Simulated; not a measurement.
# Mn3O4 (Hausmannite): the cost of one run

Computed with an electronic-structure code (DFT PBE+U (U_eff = 3.9 eV on Mn 3d), scalar-relativistic, plane waves, PAW, unless a step's input says otherwise).

### Step 1. The starting structure

It takes space group I4_1/amd (No. 141, tetragonal). The conventional cell has a = 5.839 Å, b = 5.839 Å, c = 9.731 Å, α = 90.00°, β = 90.00°, γ = 90.00°. Mn (site symmetry -4m2) is surrounded by 4 O at 2.08 Å. Around Mn (site symmetry 2/m) lie 4 O at 1.95 Å. O (site symmetry m) has 3 Mn at 1.95 to 2.08 Å as nearest neighbours.

Coordinates:

```
Mn O
1.0
    -2.91964    2.91964    4.86557
     2.91964   -2.91964    4.86557
     2.91964    2.91964   -4.86557
Mn O
6 8
Direct
  0.00000 0.00000 0.00000
  0.75000 0.25000 0.50000
  0.87500 0.62500 0.25000
  0.37500 0.62500 0.25000
  0.37500 0.62500 0.75000
  0.37500 0.12500 0.75000
  0.60534 0.38340 0.22193
  0.13340 0.41147 0.27807
  0.16147 0.38340 0.77807
  0.13340 0.85534 0.72193
  0.14466 0.86660 0.27807
  0.61660 0.39466 0.77807
  0.58853 0.86660 0.72193
  0.61660 0.83853 0.22193
```

The moments start at Mn 4.48, -3.70 μB.

### Step 2. The electronic structure

input.yaml reads:

```yaml
crystal:
  lattice:
    - [-2.9196426211, 2.9196426211, 4.865570541]
    - [2.9196426211, -2.9196426211, 4.865570541]
    - [2.9196426211, 2.9196426211, -4.865570541]
  atoms:
    - { symbol: Mn, position: [0.0, 0.0, 0.0], spin: 4.48 }
    - { symbol: Mn, position: [0.75, 0.25, 0.5], spin: 4.48 }
    - { symbol: Mn, position: [0.875, 0.625, 0.25], spin: -3.7 }
    - { symbol: Mn, position: [0.375, 0.625, 0.25], spin: -3.7 }
    - { symbol: Mn, position: [0.375, 0.625, 0.75], spin: -3.7 }
    - { symbol: Mn, position: [0.375, 0.125, 0.75], spin: -3.7 }
    - { symbol: O, position: [0.6053374843, 0.3834028614, 0.2219346229] }
    - { symbol: O, position: [0.1334028614, 0.4114682385, 0.2780653771] }
    - { symbol: O, position: [0.1614682385, 0.3834028614, 0.7780653771] }
    - { symbol: O, position: [0.1334028614, 0.8553374843, 0.7219346229] }
    - { symbol: O, position: [0.1446625157, 0.8665971386, 0.2780653771] }
    - { symbol: O, position: [0.6165971386, 0.3946625157, 0.7780653771] }
    - { symbol: O, position: [0.5885317615, 0.8665971386, 0.7219346229] }
    - { symbol: O, position: [0.6165971386, 0.8385317615, 0.2219346229] }
basis:
  ecutwfc: 420
  ecutrho_ratio: 4
kpoints:
  mp_grid: { grid: [6, 6, 6] }
  band_path:
    path:
      - [[0.0, 0.0, 0.0], [0.0, 0.0, 0.5], [0.25, 0.25, 0.25], [0.0, 0.5, 0.0], [0.0, 0.0, 0.0], [0.5, 0.5, -0.5], [0.34001852, 0.65998148, -0.34001852]]
      - [[-0.34001852, 0.34001852, 0.34001852], [0.0, 0.0, 0.0]]
      - [[0.0, 0.0, 0.5], [-0.18003703, 0.18003703, 0.5]]
      - [[0.5, 0.5, -0.18003703], [0.5, 0.5, -0.5]]
    npoints: 10
hamiltonian:
  xc: pbe
  hubbard: { sites: [{ species: Mn, l: d, u_eff: 3.9 }] }
scf:
  occupations: { method: gaussian, width: 0.05 }
  lower_state_search: "off"
  n_extra_bands: 58
output:
  forces: true
  stress: true
  eigenvalues: true
  populations: true
  hubbard: { sites: [{ species: Mn, l: d }] }
  dos: { projected: true, de: 0.02, nscf_kmesh: { grid: [9, 9, 9] } }
  bader: false
magnetization:
  spin_polarized: true
checkpoint:
  read: start.run
  write: ck
  compress: false
  write_wavefunctions: false
  write_every: 100000
```

start.run is the folder with the converged state of an earlier run on this cell.

Launch:

```sh
$ dft run input.yaml --threads 4 --pin off --max-ram 10240MiB --backend cpu --events-out ev --progress --plain --runs-dir out
```

What time and memory should one allow on 4 threads of Arm Neoverse V1, shared host?

About 2 min, with a peak of 2.9 GiB.
